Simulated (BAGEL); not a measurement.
**BNH2F2 (SMILES NB(F)F): HF/STO-3G (density fitting with qzvpp-jkfit)**

What is the vertical ionisation energy of BNH2F2 at HF/STO-3G (density fitting with qzvpp-jkfit)? 

Program for the calculation: BAGEL 1.2.2.

**1. The molecule**

BNH2F2 has 6 atoms, charge 0, and is taken as a singlet. SMILES: `NB(F)F`. The coordinates come from a PBE0-D4/def2-TZVP relaxation.

Bond lengths: N1–B2 1.392 Å, B2–F3 1.330 Å, B2–F4 1.330 Å, N1–H5 1.003 Å, N1–H6 1.003 Å. Angles: N1–B2–F3 121.2°, N1–B2–F4 121.2°, F3–B2–F4 117.6°, B2–N1–H5 122.4°, B2–N1–H6 122.4°, H5–N1–H6 115.2°.

**2. A single-point energy at HF/STO-3G (density fitting with qzvpp-jkfit)**

Input file job.json:

```json
{ "bagel": [

{
  "title": "molecule",
  "basis": "sto-3g",
  "df_basis": "qzvpp-jkfit",
  "angstrom": true,
  "geometry": [
    { "atom": "N", "xyz": [   -0.210700,    0.687600,   -0.156800 ] },
    { "atom": "B", "xyz": [    0.195300,   -0.614700,    0.121200 ] },
    { "atom": "F", "xyz": [   -0.667400,   -1.526100,    0.560300 ] },
    { "atom": "F", "xyz": [    1.459700,   -0.991800,   -0.042700 ] },
    { "atom": "H", "xyz": [    0.425000,    1.389500,   -0.488700 ] },
    { "atom": "H", "xyz": [   -1.159800,    0.991400,   -0.039400 ] }
  ]
},
{
  "title": "hf"
},
{
  "title": "print",
  "file": "orbitals.molden",
  "orbitals": true
}

]}
```

Launch:

```console
$ BAGEL_NUM_THREADS=1 BAGEL job.json > job.out
```

Standard output:

```text
* using 1 threads per process

  ===============================================================
  ===============================================================

  *** Geometry ***

  { "atom" : "N", "xyz" : [     -0.398165,      1.299376,     -0.296309 ] },
  { "atom" : "B", "xyz" : [      0.369064,     -1.161615,      0.229035 ] },
  { "atom" : "F", "xyz" : [     -1.261203,     -2.883911,      1.058814 ] },
  { "atom" : "F", "xyz" : [      2.758433,     -1.874230,     -0.080691 ] },
  { "atom" : "H", "xyz" : [      0.803134,      2.625774,     -0.923509 ] },
  { "atom" : "H", "xyz" : [     -2.191704,      1.873474,     -0.074455 ] },

  Number of auxiliary basis functions:      342

  Since a DF basis is specified, we compute 2- and 3-index integrals:
    o Being stored without compression. Storage requirement is 0.001 GB

  Number of basis functions:       22
  Number of electrons      :       32

    * METHOD: MOLECULE                             0.06

  *** RHF ***

  === Nuclear Repulsion ===
   112.8074308296

      * DIIS with orbital gradients will be used.

  === RHF iteration (sto-3g) ===
      0       -275.42920357          0.02289076           0.00
      1       -275.50569479          0.00449499           0.00
      2       -275.50862213          0.00090373           0.00
      3       -275.50882502          0.00011991           0.00
      4       -275.50882920          0.00002771           0.00
      5       -275.50882942          0.00000612           0.01
      6       -275.50882943          0.00000164           0.01
      7       -275.50882943          0.00000037           0.00
      8       -275.50882943          0.00000009           0.01
      9       -275.50882943          0.00000003           0.00
     10       -275.50882943          0.00000001           0.00
    * SCF iteration converged.

    * Permanent dipole moment:
           (    0.218874,    -0.702206,     0.149865) a.u.

    * METHOD: HF                                   0.10

    * METHOD: PRINT                                0.00

  ===============================================================
```

Wall time 0.28 s (1 thread of Arm Neoverse V2, shared host).

**3. The doublet cation at the same level**

Input file input.json:

```json
{ "bagel" : [

{
  "title" : "molecule",
  "basis" : "sto-3g",
  "df_basis" : "qzvpp-jkfit",
  "angstrom" : "true",
  "geometry" : [
    { "atom" : "N", "xyz" : [      -0.210700,       0.687600,      -0.156800 ] },
    { "atom" : "B", "xyz" : [       0.195300,      -0.614700,       0.121200 ] },
    { "atom" : "F", "xyz" : [      -0.667400,      -1.526100,       0.560300 ] },
    { "atom" : "F", "xyz" : [       1.459700,      -0.991800,      -0.042700 ] },
    { "atom" : "H", "xyz" : [       0.425000,       1.389500,      -0.488700 ] },
    { "atom" : "H", "xyz" : [      -1.159800,       0.991400,      -0.039400 ] }
  ]
},

{
  "title" : "uhf",
  "charge" : 1,
  "nopen" : 1
},

{
  "title" : "print",
  "file" : "orbitals.molden",
  "orbitals" : "true"
}

]}
```

Launch:

```console
$ BAGEL_NUM_THREADS=1 BAGEL input.json > input.out
```

Standard output:

```text
* using 1 threads per process

  ===============================================================
  ===============================================================

  *** Geometry ***

  { "atom" : "N", "xyz" : [     -0.398165,      1.299376,     -0.296309 ] },
  { "atom" : "B", "xyz" : [      0.369064,     -1.161615,      0.229035 ] },
  { "atom" : "F", "xyz" : [     -1.261203,     -2.883911,      1.058814 ] },
  { "atom" : "F", "xyz" : [      2.758433,     -1.874230,     -0.080691 ] },
  { "atom" : "H", "xyz" : [      0.803134,      2.625774,     -0.923509 ] },
  { "atom" : "H", "xyz" : [     -2.191704,      1.873474,     -0.074455 ] },

  Number of auxiliary basis functions:      342

  Since a DF basis is specified, we compute 2- and 3-index integrals:
    o Being stored without compression. Storage requirement is 0.001 GB

  Number of basis functions:       22
  Number of electrons      :       32

    * METHOD: MOLECULE                             0.06

  *** Open-shell HF ***

  === Nuclear Repulsion ===
   112.8074308296

      * DIIS with orbital gradients will be used.

  === UHF iteration (sto-3g) ===
      0       -275.06488503          0.06164597           0.01
      1       -275.20730853          0.02112115           0.01
      2       -275.22230729          0.00667109           0.01
      3       -275.22407566          0.00092505           0.01
      4       -275.22432882          0.00016267           0.01
      5       -275.22436143          0.00004127           0.01
      6       -275.22436780          0.00000966           0.01
      7       -275.22436916          0.00000379           0.01
      8       -275.22436954          0.00000213           0.01
      9       -275.22436965          0.00000098           0.01
     10       -275.22436966          0.00000024           0.01
     11       -275.22436966          0.00000014           0.01
     12       -275.22436966          0.00000007           0.01
     13       -275.22436966          0.00000001           0.01
     14       -275.22436966          0.00000000           0.01
    * SCF iteration converged.

    * S^2 (UHF) is 0.7618

    * Permanent dipole moment:
           (    0.764722,    -2.453151,     0.523705) a.u.

    * METHOD: UHF                                  0.19

    * METHOD: PRINT                                0.00

  ===============================================================
```

Run time: 0.38 s. Hardware: 1 thread of Arm Neoverse V2, shared host.

**4. Results**

Level: HF/STO-3G (density fitting with qzvpp-jkfit).

```
                                          quantity          value
                      singlet BNH2F2: total energy  -275.50883 Eh
                     singlet BNH2F2: dipole moment         1.91 D
                       singlet BNH2F2: HOMO energy       -9.67 eV
                       singlet BNH2F2: LUMO energy       10.50 eV
                     singlet BNH2F2: HOMO–LUMO gap       20.17 eV
                      doublet cation: total energy  -275.22437 Eh
                              doublet cation: ⟨S²⟩          0.762
vertical ionisation energy (to the doublet cation)       7.741 eV
```

Removing an electron at fixed nuclei costs 7.74 eV (179 kcal/mol). −ε(HOMO) before ionisation, 9.67 eV, is 1.93 eV above this ionisation energy. In a minimal basis such a difference can be off by several eV, whatever the method.
